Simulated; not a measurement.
# Ba2BiTe6: from a guess to a relaxed structure, part 3 of 3

The task: take a trial cell of Ba2BiTe6 to zero force and stress.

DFT PBE, scalar-relativistic, plane waves, PAW.

## (4) Full relaxation

The end of the coarse run is made exact in the group found at a tolerance of 0.06 Å and reduced to its primitive cell.

input.yaml reads:

```yaml
crystal:
  lattice:
    - [0.0, 5.478671195, 5.478671195]
    - [5.478671195, 0.0, 5.478671195]
    - [5.478671195, 5.478671195, 0.0]
  atoms:
    - { symbol: Ba, position: [0.25, 0.25, 0.25] }
    - { symbol: Ba, position: [0.75, 0.75, 0.75] }
    - { symbol: Bi, position: [0.0, 0.0, 0.0] }
    - { symbol: Te, position: [0.7261546489, 0.2738453511, 0.2738453511] }
    - { symbol: Te, position: [0.2738453511, 0.7261546489, 0.2738453511] }
    - { symbol: Te, position: [0.2738453511, 0.7261546489, 0.7261546489] }
    - { symbol: Te, position: [0.7261546489, 0.2738453511, 0.7261546489] }
    - { symbol: Te, position: [0.2738453511, 0.2738453511, 0.7261546489] }
    - { symbol: Te, position: [0.7261546489, 0.7261546489, 0.2738453511] }
basis:
  ecutwfc: 420
kpoints:
  mp_grid: { grid: [6, 6, 6] }
hamiltonian:
  xc: pbe
scf:
  occupations: { method: gaussian, width: 0.1 }
output:
  forces: true
  stress: true
  eigenvalues: true
  write_density: true
  write_potential: true
  elf: true
  volumetric_format: npy
relax:
  adjacent_minimum: "off"
  f_tol: 0.01
  max_steps: 80
  cell: { stress_tol: 0.05 }
```

On the command line:

```bash
$ dft run input.yaml --threads 1 --pin off --max-ram 2048MiB --backend cpu --events-out ev --progress --plain --runs-dir out
```

Log:

```text
Warning: RAYON_NUM_THREADS=1 ignored (pool sized by the plan → 1); use --threads N
Engine: dft, aarch64-unknown-linux-gnu
Pseudopotentials: kind: paw
Pseudopotential: Ba, paw, valence charge 10, recommended cutoff 420 eV (normal), Ba.paw
Pseudopotential: Bi, paw, valence charge 15, recommended cutoff 420 eV (normal), Bi.paw
Pseudopotential: Te, paw, valence charge 16, recommended cutoff 420 eV (normal), Te.paw
Functional definition: PBE
  parameter kappa = 0.804
  parameter beta = 0.06672455060314922
  exchange = pbe_x(kappa = kappa, mu = beta*pi^2/3)
  correlation = pbe_c(beta = beta)
Crystal: 9 atoms, lattice volume = 328.894 Å³
Basis set: ecut = 420 eV, 6375 PW (Γ), exchange–correlation on 108×108×108 points (8 copies of the dense FFT grid, shifted against one another)
Bands: 79, of which v1, the nominal top of the filled ones, is band 66 counted from 1 (65 counted from 0)
Symmetry: 48 space group operations
Space group: Fm-3m (ITA 225), of the structure as read, at distance tolerance 6.9e-5 Å
k-points: 16 of 216
Non-local potential: Ba, projectors of the file, l = 0: 3, l = 1: 2, l = 2: 2, l = 3: 2
Non-local potential: Bi, projectors of the file, l = 0: 2, l = 1: 2, l = 2: 2, l = 3: 2
Non-local potential: Te, projectors of the file, l = 0: 2, l = 1: 2, l = 2: 2, l = 3: 2
PAW form: soft (Blöchl's): semilocal exchange-correlation on the pseudo side does not see the compensation charge
PAW one-centre angular grid: Ba, 194 points (default); XC on 64 Gauss nodes
PAW one-centre angular grid: Bi, 590 points (default); XC on 64 Gauss nodes
PAW one-centre angular grid: Te, 590 points (default); XC on 64 Gauss nodes
Initial density: superposition of atomic densities (neutral atoms: chi_scale 0, normalization atom), corrected by the library's trained network
Initial wavefunctions: pseudopotential atomic-orbital guess
Functional: x = pbe(κ = 0.804, μ = 0.2195149727645171), c = pbe(β = 0.06672455060314922)
SCF iter   1: F=—  HF=-66180.427102 eV  |F-HF|=—  |Δ(HF+E_count)|=         —  Δρ=2.65e-3  dr2=6.70e-2  ethr=1.77e-3  ⟨swp⟩=9.1  Hψ=5604  notcnv=0  defer=8
preconditioner: auto → Kerker (q_TF=auto, 2.340 Å⁻¹)  [metal: Δε(μ)=0.007 eV  Ē_g=9.316 eV  σ=0.100 eV  W_gap=0.04  n_scr=64 (ndim 8)  ℏωp=15.5 eV  f_vac=0.002  D(μ)=12.72/eV (n_scr^D=112)]
SCF iter   2: F=—  HF=-66180.417974 eV  |F-HF|=—  |Δ(HF+E_count)|=   9.13e-3  Δρ=1.62e-3  dr2=2.59e-2  ethr=5.11e-5  ⟨swp⟩=2.1  Hψ=1771  notcnv=0  defer=12
SCF iter   3: F=—  HF=-66180.414329 eV  |F-HF|=—  |Δ(HF+E_count)|=   3.64e-3  Δρ=4.37e-4  dr2=1.05e-3  ethr=1.98e-5  ⟨swp⟩=2.0  Hψ=1511  notcnv=0  defer=12
SCF iter   4: F=—  HF=-66180.414008 eV  |F-HF|=—  |Δ(HF+E_count)|=   3.21e-4  Δρ=2.29e-4  dr2=2.75e-4  ethr=8.04e-7  ⟨swp⟩=2.2  Hψ=2271  notcnv=0  defer=12
SCF iter   5: F=—  HF=-66180.413979 eV  |F-HF|=—  |Δ(HF+E_count)|=   2.89e-5  Δρ=6.07e-5  dr2=2.78e-5  ethr=2.10e-7  ⟨swp⟩=2.9  Hψ=2318  notcnv=0  defer=12
SCF iter   6: F=—  HF=-66180.413926 eV  |F-HF|=—  |Δ(HF+E_count)|=   5.28e-5  Δρ=1.87e-5  dr2=2.53e-6  ethr=2.12e-8  ⟨swp⟩=2.6  Hψ=2121  notcnv=0  defer=17
SCF iter   7: F=—  HF=-66180.413927 eV  |F-HF|=—  |Δ(HF+E_count)|=   1.24e-6  Δρ=6.48e-6  dr2=2.08e-7  ethr=1.93e-9  ⟨swp⟩=2.0  Hψ=1728  notcnv=0  defer=17
SCF iter   8: F=-66180.413927 eV  HF=-66180.413927 eV  |F-HF|=3.14e-8  |Δ(HF+E_count)|=   8.92e-8  Δρ=2.26e-6  dr2=3.73e-8  ethr=7.63e-11  ⟨swp⟩=17.6  Hψ=11172  notcnv=0
SCF 1 converged in 8 iterations: F = -66180.413927 eV  dr2 = 3.73e-8
relax step   1: F+E_penalty+E_count = -66180.41392737 eV  Δ(F+E_penalty+E_count) = +0.000e0 eV  max|allowed force component| = 2.454e-2 eV/Å  Δτ_max = 0.0000 Å  P = +0.281 GPa  Ω = 328.894 Å³  (8 SCF iters, dr2 threshold 1.00e-7 eV, accepted)
Crystal: 9 atoms, lattice volume = 331.344 Å³
Basis set: ecut = 420 eV, 6423 PW (Γ), exchange–correlation on 108×108×108 points (8 copies of the dense FFT grid, shifted against one another)
Initial density: handed on by an earlier stage of this run
Initial wavefunctions: those handed on with the density
iter 1 solved again at ethr=9.09e-7 eV; its pass at ethr=3.10e-3 eV (dr2=1.19e-3 eV) is discarded
SCF iter   1: F=—  HF=-66180.416785 eV  |F-HF|=—  |Δ(HF+E_count)|=         —  Δρ=2.56e-4  dr2=1.23e-3  ethr=9.09e-7  ⟨swp⟩=2.6  Hψ=5554  notcnv=0
preconditioner: auto → Kerker (q_TF=auto, 2.337 Å⁻¹)  [metal: Δε(μ)=0.024 eV  Ē_g=9.299 eV  σ=0.100 eV  W_gap=0.13  n_scr=64 (ndim 8)  ℏωp=15.4 eV  f_vac=0.000  D(μ)=12.72/eV (n_scr^D=112)]
SCF iter   2: F=—  HF=-66180.416601 eV  |F-HF|=—  |Δ(HF+E_count)|=   1.84e-4  Δρ=1.73e-4  dr2=6.17e-4  ethr=9.09e-7  ⟨swp⟩=1.0  Hψ=1264  notcnv=0
SCF iter   3: F=—  HF=-66180.416405 eV  |F-HF|=—  |Δ(HF+E_count)|=   1.95e-4  Δρ=6.33e-5  dr2=5.06e-5  ethr=4.71e-7  ⟨swp⟩=2.0  Hψ=1510  notcnv=0
SCF iter   4: F=—  HF=-66180.416360 eV  |F-HF|=—  |Δ(HF+E_count)|=   4.58e-5  Δρ=2.67e-5  dr2=4.99e-6  ethr=3.86e-8  ⟨swp⟩=2.4  Hψ=2056  notcnv=0
SCF iter   5: F=—  HF=-66180.416359 eV  |F-HF|=—  |Δ(HF+E_count)|=   4.04e-7  Δρ=6.19e-6  dr2=2.08e-7  ethr=3.81e-9  ⟨swp⟩=2.0  Hψ=2019  notcnv=0
SCF iter   6: F=-66180.416359 eV  HF=-66180.416359 eV  |F-HF|=4.41e-9  |Δ(HF+E_count)|=   8.46e-8  Δρ=1.86e-6  dr2=1.49e-8  ethr=1.51e-10  ⟨swp⟩=12.9  Hψ=10623  notcnv=0
SCF 2 converged in 6 iterations: F = -66180.416359 eV  dr2 = 1.49e-8
relax step   2: F+E_penalty+E_count = -66180.41635920 eV  Δ(F+E_penalty+E_count) = -2.432e-3 eV  max|allowed force component| = 1.601e-2 eV/Å  Δτ_max = 0.0027 Å  P = +0.033 GPa  Ω = 331.344 Å³  energy of the carried Pulay correction = -2.840e-4 eV  (6 SCF iters, dr2 threshold 1.98e-7 eV, accepted)
Crystal: 9 atoms, lattice volume = 331.751 Å³
iter 1 solved again at ethr=4.42e-8 eV; its pass at ethr=3.10e-3 eV (dr2=5.80e-5 eV) is discarded
SCF iter   1: F=—  HF=-66180.416522 eV  |F-HF|=—  |Δ(HF+E_count)|=         —  Δρ=7.21e-5  dr2=7.00e-5  ethr=4.42e-8  ⟨swp⟩=3.0  Hψ=5479  notcnv=0
preconditioner: auto → Kerker (q_TF=auto, 2.337 Å⁻¹)  [metal: Δε(μ)=0.018 eV  Ē_g=9.294 eV  σ=0.100 eV  W_gap=0.10  n_scr=64 (ndim 8)  ℏωp=15.4 eV  f_vac=0.000  D(μ)=12.69/eV (n_scr^D=112)]
SCF iter   2: F=—  HF=-66180.416522 eV  |F-HF|=—  |Δ(HF+E_count)|=   1.40e-7  Δρ=4.48e-5  dr2=2.98e-5  ethr=4.42e-8  ⟨swp⟩=1.2  Hψ=1271  notcnv=0
SCF iter   3: F=—  HF=-66180.416507 eV  |F-HF|=—  |Δ(HF+E_count)|=   1.52e-5  Δρ=1.26e-5  dr2=1.91e-6  ethr=2.27e-8  ⟨swp⟩=2.0  Hψ=1472  notcnv=0
SCF iter   4: F=—  HF=-66180.416480 eV  |F-HF|=—  |Δ(HF+E_count)|=   2.73e-5  Δρ=5.53e-6  dr2=2.89e-7  ethr=1.46e-9  ⟨swp⟩=2.0  Hψ=1537  notcnv=0
SCF iter   5: F=-66180.416480 eV  HF=-66180.416480 eV  |F-HF|=3.49e-9  |Δ(HF+E_count)|=   4.88e-8  Δρ=1.14e-6  dr2=9.63e-9  ethr=1.22e-11  ⟨swp⟩=10.0  Hψ=11031  notcnv=0
SCF 3 converged in 5 iterations: F = -66180.416480 eV  dr2 = 9.63e-9
relax step   3: F+E_penalty+E_count = -66180.41647959 eV  Δ(F+E_penalty+E_count) = -1.204e-4 eV  max|allowed force component| = 1.839e-3 eV/Å  Δτ_max = 0.0028 Å  P = +0.003 GPa  Ω = 331.751 Å³  energy of the carried Pulay correction = -3.310e-4 eV  (5 SCF iters, dr2 threshold 1.60e-8 eV, accepted)
Initial wavefunctions: pseudopotential atomic-orbital guess (no wavefunctions were taken with the density)
iter 1 solved again at ethr=4.27e-7 eV; its pass at ethr=3.10e-3 eV (dr2=5.59e-4 eV) is discarded
SCF iter   1: F=—  HF=-66180.416510 eV  |F-HF|=—  |Δ(HF+E_count)|=         —  Δρ=7.23e-5  dr2=4.11e-7  ethr=4.27e-7  ⟨swp⟩=3.6  Hψ=9322  notcnv=0
eigensolver tolerance schedule: the retry pair's looser diagonalisation over-reported the residual by 1360.09 of it (diagonalisation noise at 0.23 of the residual, at the tolerance the schedule requests for it); recorded, not acted on — ethr = c·dr2/N_el stays at c = 1.0e-1
preconditioner: auto → Kerker (q_TF=auto, 2.337 Å⁻¹)  [metal: Δε(μ)=0.017 eV  Ē_g=9.294 eV  σ=0.100 eV  W_gap=0.10  n_scr=64 (ndim 8)  ℏωp=15.4 eV  f_vac=0.000  D(μ)=12.69/eV (n_scr^D=112)]
SCF iter   2: F=—  HF=-66180.416714 eV  |F-HF|=—  |Δ(HF+E_count)|=   2.03e-4  Δρ=3.66e-5  dr2=1.03e-7  ethr=3.14e-10  ⟨swp⟩=3.1  Hψ=3182  notcnv=0
SCF iter   3: F=—  HF=-66180.416791 eV  |F-HF|=—  |Δ(HF+E_count)|=   7.79e-5  Δρ=4.68e-6  dr2=3.80e-9  ethr=7.86e-11  ⟨swp⟩=2.0  Hψ=1718  notcnv=0
SCF iter   4: F=—  HF=-66180.416793 eV  |F-HF|=—  |Δ(HF+E_count)|=   1.27e-6  Δρ=3.53e-7  dr2=8.71e-10  ethr=2.90e-12  ⟨swp⟩=2.6  Hψ=2331  notcnv=0
SCF iter   5: F=—  HF=-66180.416793 eV  |F-HF|=—  |Δ(HF+E_count)|=   1.73e-9  Δρ=1.45e-7  dr2=2.39e-10  ethr=1.00e-12  ⟨swp⟩=1.3  Hψ=1269  notcnv=0
SCF iter   6: F=-66180.416793 eV  HF=-66180.416793 eV  |F-HF|=0.00e0  |Δ(HF+E_count)|=  1.60e-10  Δρ=4.10e-8  dr2=4.83e-12  ethr=1.00e-12  ⟨swp⟩=10.6  Hψ=7846  notcnv=0
SCF 4 converged in 6 iterations: F = -66180.416793 eV  dr2 = 4.83e-12
relax step   4: F+E_penalty+E_count = -66180.41679275 eV  Δ(F+E_penalty+E_count) = -3.132e-4 eV  max|allowed force component| = 1.840e-3 eV/Å  Δτ_max = 0.0000 Å  P = +0.003 GPa  Ω = 331.751 Å³  stress off target by 3.06e-3 GPa  SCF on the basis re-selected at this cell (its energy is not comparable with the rows above)  (6 SCF iters)
basis re-selected at this cell: Δ(F+E_penalty+E_count) = -3.132e-4 eV, ΔP = -0.000 GPa vs the last step (what re-selecting the basis moved, of the pressure what is left beyond the Pulay correction that the steps carried, after the strain that the cell walked since its last selection, with what the two solves' SCF thresholds leave and, on support functions, any second-order correction that the steps lacked; it is no measure of the basis error at this ecutwfc). This SCF's stress stands 3.06e-3 GPa from its target on what of the cell is left free (relax.cell.stress_tol is 5.00e-2 GPa) and its largest allowed force component is 1.84e-3 eV/Å (relax.f_tol is 1.00e-2 eV/Å): within both
SCF converged after 6 iterations
Free energy (F): -66180.416793 eV
Harris-Foulkes:  -66180.416793 eV  (|F-HF|=0.00e0)
Internal energy: -66180.353358 eV  (E = F + TS)
E sigma→0 (E₀):  -66180.385075 eV
Entropy (-TS):   -0.063435 eV (-7.048 meV/atom)
Fermi energy:    8.391280 eV
--- Per-component energies (eV) ---
  E_band       = -1801.729679
  E_kinetic    = 1717.592620
  E_local      = -10707.676258  (includes V_loc(G=0)·N_el)
  E_nonlocal   = -1187.440104
  E_hartree    = 6025.650025
  E_xc         = -1231.782370
  E_vxc        = -1038.316745  (∫ρ·V_xc dr)
  E_paw        = -49088.378561  (= ΣΔE_a)
  E_vpaw       = -2637.187750  (= ΣTr[D̂ρ^β])
  E_aug_tail   = -0.001494  (compensation charges beyond the density's cutoff)
  E_ewald      = -11708.317216
  E_smearing   = -0.063435  (= −TS)
  E_closure    = 0.000000  (closes the sum)
  Σ components = -66180.416793   (vs F -66180.416793, Δ=0.00e0)
--- Forces (eV/Å), atoms counted from 1 ---
  atom   1  Ba    -0.00000000    -0.00000000    -0.00000000
  atom   2  Ba     0.00000000     0.00000000     0.00000000
  atom   3  Bi    -0.00000000     0.00000000    -0.00000000
  atom   4  Te     0.00184022    -0.00000000     0.00000000
  atom   5  Te    -0.00000000     0.00184022    -0.00000000
  atom   6  Te    -0.00184022     0.00000000    -0.00000000
  atom   7  Te     0.00000000    -0.00184022     0.00000000
  atom   8  Te    -0.00000000    -0.00000000     0.00184022
  atom   9  Te     0.00000000     0.00000000    -0.00184022
  max |Σ_I F_I| component: 8.67e-19 eV/Å
--- Stress (GPa, compression-positive) ---
        0.003062      -0.000000      -0.000000
       -0.000000       0.003062       0.000000
       -0.000000      -0.000000       0.003062
  P = ⅓ Tr σ = 0.0031 GPa (0.031 kbar)
--- Band table (eV; the first three rows and the last of 16) ---
  k-point 0: bands = ["-28.1286", "-28.1230", "-28.1230", "-28.1230", "-28.1204", "-28.1204", "-28.0905", "-28.0905", "-28.0905", "-28.0836", "-28.0836", "-28.0836", "-28.0813", "-28.0813", "-28.0813", "-28.0744", "-28.0744", "-28.0744", "-27.9882", "-27.9852", "-27.9852", "-27.9852", "-27.9838", "-27.9838", "-27.9829", "-27.9829", "-27.9799", "-27.9799", "-27.9799", "-27.9747", "-19.8058", "-19.8030", "-14.5143", "-14.5143", "-14.4699", "-14.4699", "-14.4699", "-4.9815", "-4.9815", "-4.9815", "-4.9507", "-4.9507", "-4.9507", "-4.2376", "-2.2023", "-2.2023", "-2.2023", "-1.6215", "-1.4318", "-1.4318", "4.1750", "4.1750", "4.1750", "5.1755", "5.1755", "5.1755", "5.7441", "7.4441", "7.4441", "7.4441", "8.2066", "8.2066", "8.2066", "8.6657", "8.6657", "9.0591", "9.0591", "9.0591", "10.3567", "10.3567", "10.6322", "10.8391", "10.8391", "10.8391", "10.9848", "10.9848", "10.9848", "11.0063", "11.6959"]
  k-point 1: bands = ["-28.1284", "-28.1231", "-28.1230", "-28.1230", "-28.1204", "-28.1204", "-28.0904", "-28.0903", "-28.0903", "-28.0838", "-28.0836", "-28.0836", "-28.0814", "-28.0814", "-28.0812", "-28.0746", "-28.0746", "-28.0746", "-27.9881", "-27.9853", "-27.9852", "-27.9852", "-27.9839", "-27.9839", "-27.9829", "-27.9829", "-27.9799", "-27.9799", "-27.9798", "-27.9748", "-19.8056", "-19.8032", "-14.5143", "-14.5143", "-14.4699", "-14.4699", "-14.4699", "-4.9884", "-4.9814", "-4.9814", "-4.9763", "-4.9545", "-4.9545", "-4.1557", "-2.4989", "-2.1573", "-2.1573", "-1.4869", "-1.4869", "-1.3001", "3.9547", "4.3608", "4.3608", "5.1464", "5.2382", "5.2382", "5.9339", "7.1659", "7.1659", "7.5135", "7.7995", "7.7995", "7.9087", "8.5373", "8.5373", "8.8435", "8.8435", "8.9269", "10.5734", "10.5734", "10.7529", "10.8402", "11.0579", "11.1885", "11.1885", "11.3716", "11.5415", "11.5415", "11.7770"]
  k-point 2: bands = ["-28.1279", "-28.1235", "-28.1230", "-28.1230", "-28.1204", "-28.1204", "-28.0901", "-28.0899", "-28.0899", "-28.0841", "-28.0835", "-28.0835", "-28.0815", "-28.0815", "-28.0809", "-28.0750", "-28.0750", "-28.0749", "-27.9880", "-27.9854", "-27.9852", "-27.9852", "-27.9839", "-27.9839", "-27.9828", "-27.9828", "-27.9801", "-27.9801", "-27.9796", "-27.9750", "-19.8051", "-19.8037", "-14.5144", "-14.5144", "-14.4699", "-14.4699", "-14.4699", "-5.0134", "-5.0050", "-4.9797", "-4.9797", "-4.9635", "-4.9635", "-3.9812", "-2.8660", "-2.0370", "-2.0370", "-1.6265", "-1.6265", "-0.9014", "3.6374", "4.8723", "4.8723", "5.1791", "5.4184", "5.4184", "5.8885", "6.6130", "6.6130", "6.8820", "6.8820", "7.6995", "7.7671", "8.4316", "8.4316", "8.6231", "8.6378", "8.6378", "10.1638", "10.8783", "10.8783", "11.1805", "11.3684", "11.6636", "11.6636", "12.1324", "12.1324", "12.2336", "12.2986"]
  k-point 15: bands = ["-28.1278", "-28.1232", "-28.1229", "-28.1229", "-28.1209", "-28.1204", "-28.0902", "-28.0895", "-28.0891", "-28.0837", "-28.0835", "-28.0835", "-28.0815", "-28.0815", "-28.0813", "-28.0759", "-28.0755", "-28.0748", "-27.9879", "-27.9853", "-27.9853", "-27.9853", "-27.9841", "-27.9839", "-27.9828", "-27.9825", "-27.9800", "-27.9799", "-27.9799", "-27.9752", "-19.8047", "-19.8042", "-14.5144", "-14.5143", "-14.4699", "-14.4699", "-14.4699", "-5.0847", "-5.0414", "-5.0019", "-4.9626", "-4.9406", "-4.9368", "-3.7941", "-2.8535", "-2.2553", "-2.1791", "-1.9085", "-1.5261", "-0.2923", "4.3313", "4.5065", "4.7660", "4.8966", "5.4400", "5.6495", "5.9708", "6.4025", "6.5395", "6.6103", "6.7466", "7.2080", "7.3477", "7.6130", "7.7703", "8.3349", "8.5229", "8.9732", "11.1377", "11.4031", "11.5004", "11.5282", "11.7323", "12.0961", "12.1402", "12.3636", "12.4197", "12.5835", "12.7287"]
--- Relaxed structure (3 steps of the walk, 3 accepted, 1 SCFs on fresh bases) ---
  F+E_penalty+E_count = -66180.41679275 eV   max|allowed force component| = 1.840e-3 eV/Å   (the final SCF, on the basis selected at the relaxed cell)
  cell:  # Å, volume = 331.7508 Å³
    - [9.872283313735207e-35, 5.4944892429709515, 5.4944892429709515]
    - [5.4944892429709515, 1.9903797003498403e-35, 5.4944892429709515]
    - [5.4944892429709515, 5.4944892429709515, 6.448830229133481e-35]
  atoms:
    - { symbol: Ba, position: [0.24999999999999997, 0.24999999999999997, 0.24999999999999997] }
    - { symbol: Ba, position: [0.7499999999999999, 0.7499999999999999, 0.7499999999999999] }
    - { symbol: Bi, position: [8.795337684355575e-21, 2.638601305306749e-20, 1.3541694921472752e-34] }
    - { symbol: Te, position: [0.7266584088960575, 0.2733415911039424, 0.27334159110394235] }
    - { symbol: Te, position: [0.2733415911039424, 0.7266584088960575, 0.27334159110394235] }
    - { symbol: Te, position: [0.2733415911039424, 0.7266584088960575, 0.7266584088960575] }
    - { symbol: Te, position: [0.7266584088960575, 0.2733415911039424, 0.7266584088960575] }
    - { symbol: Te, position: [0.2733415911039424, 0.2733415911039424, 0.7266584088960575] }
    - { symbol: Te, position: [0.7266584088960575, 0.7266584088960575, 0.2733415911039424] }
```

Run time: 2 min. Hardware: 1 thread of Arm Neoverse V1, shared host; peak memory 0.75 GiB.

The steps of the relaxation:

```
step  E - E(step 1) (eV/cell)  largest force component (eV/Å)  pressure (GPa)  volume (Å³)
   1                   0.0000                          0.0245            0.28       328.89
   2                  -0.0024                          0.0160            0.03       331.34
   3                  -0.0026                          0.0018            0.00       331.75
   4                  -0.0029                          0.0018            0.00       331.75
```

Step 1 is the start. Step 4 repeats the geometry before it on a plane-wave basis chosen anew for that cell, so its energy need not be comparable with the rows above.

Lengths and angles in the start's conventional setting:

|  | before | after | change |
| --- | --- | --- | --- |
| a (Å) | 10.957 | 10.989 | +0.3 % |
| b (Å) | 10.957 | 10.989 | +0.3 % |
| c (Å) | 10.957 | 10.989 | +0.3 % |
| volume (Å³/atom) | 36.54 | 36.86 | +0.9 % |
| shortest distance (Å) | 3.001 | 3.004 | +0.1 % |
| space group (0.01 Å) | Fm-3m | Fm-3m | same |

The run keeps the 48 symmetry operations of the start, so it could not have lowered the symmetry.

The maps below are laid out on this run's own conventional cell (a, b, c = 10.989, 10.989, 10.989 Å).

Density in a lattice plane of the grid's cell (edges 10.99 and 10.99 Å, at 0.000 of the third edge), which holds Bi and Te.

Values in e/Å³, 12 rows by 12 columns:
```
 1.12  0.26  0.18  0.73  0.42  0.11  0.11  0.11  0.42  0.73  0.18  0.26
 0.44  0.18  0.05  0.07  0.09  0.42  3.12  0.42  0.09  0.07  0.05  0.18
13.67  0.73  0.07  0.02  0.07  0.73 13.67  0.73  0.07  0.02  0.07  0.73
 3.12  0.42  0.09  0.07  0.05  0.18  0.44  0.18  0.05  0.07  0.09  0.42
 0.11  0.11  0.42  0.73  0.18  0.26  1.12  0.26  0.18  0.73  0.42  0.11
 0.03  0.11  3.12 13.67  0.44  1.12  8.20  1.12  0.44 13.67  3.12  0.11
 0.11  0.11  0.42  0.73  0.18  0.26  1.12  0.26  0.18  0.73  0.42  0.11
 3.12  0.42  0.09  0.07  0.05  0.18  0.44  0.18  0.05  0.07  0.09  0.42
13.67  0.73  0.07  0.02  0.07  0.73 13.67  0.73  0.07  0.02  0.07  0.73
 0.44  0.18  0.05  0.07  0.09  0.42  3.12  0.42  0.09  0.07  0.05  0.18
 1.12  0.26  0.18  0.73  0.42  0.11  0.11  0.11  0.42  0.73  0.18  0.26
 8.20  1.12  0.44 13.67  3.12  0.11  0.03  0.11  3.12 13.67  0.44  1.12
```
Columns run along the first of these edges and rows up along the second, over one cell in 12 and 12 even steps from the bottom left corner. Atoms in the plane (fractional): Bi at (0.00, 0.00), Bi at (0.50, 0.50), Te at (0.27, 1.00), Te at (0.77, 0.50), Te at (0.23, 0.50), Te at (0.73, 1.00), Te at (0.00, 0.27), Te at (0.50, 0.77), Te at (0.00, 0.73), Te at (0.50, 0.23).

ELF in the same plane.

Ten even steps from '0' (0.01) to '9' (0.72):
```
355476336731113763367455
553258888435653488885235
764215763476667436751246
568721113972027931112786
027950005972027950005972
027931112786568721113972
667436751246764215763476
653488885235553258888435
113763367455355476336731
004740047552625574004740
113763367455355476336731
653488885235553258888435
667436751246764215763476
027931112786568721113972
027950005972027950005972
568721113972027931112786
764215763476667436751246
553258888435653488885235
355476336731113763367455
625574004740004740047552
```
Columns run along the first of these edges and rows up along the second, over one cell in 24 and 20 even steps from the bottom left corner. Atoms in the plane (fractional): Bi at (0.00, 0.00), Bi at (0.50, 0.50), Te at (0.27, 1.00), Te at (0.77, 0.50), Te at (0.23, 0.50), Te at (0.73, 1.00), Te at (0.00, 0.27), Te at (0.50, 0.77), Te at (0.00, 0.73), Te at (0.50, 0.23).

Both are smooth fields of the valence electrons: close to the nuclei they are not physical.

Outside the cores ELF peaks at 0.75 beside Te, off the lines to its neighbours, 1.4 Å from Te; 0.55 on the Te–Bi line, 1.3 Å from Te.

## (5) Results

The summary covers parts 1 to 3. Changes of volume or cell count from the first structure of part 1.

| quantity | value |
| --- | --- |
| symmetry at the end (tolerance 0.05 Å) | space group Fm-3m (No. 225) |
| conventional cell | a = 10.989 Å, b = 10.989 Å, c = 10.989 Å, α = 90.00°, β = 90.00°, γ = 90.00° |
| volume | 36.86 Å³/atom |
| energy over the elements | -0.56 eV/atom |
| gap on the mesh | none (metal) |

What this shows: The space group Fm-3m (No. 225) is kept, and the volume per atom grows by 15.7 % from the first guess. It lies below the elements, which doesn't yet make it stable: competing phases were not computed in this session. No finished test with a distortion of lower symmetry is shown, so the end may be a saddle point. Spin-orbit coupling is left out for Bi, Te.
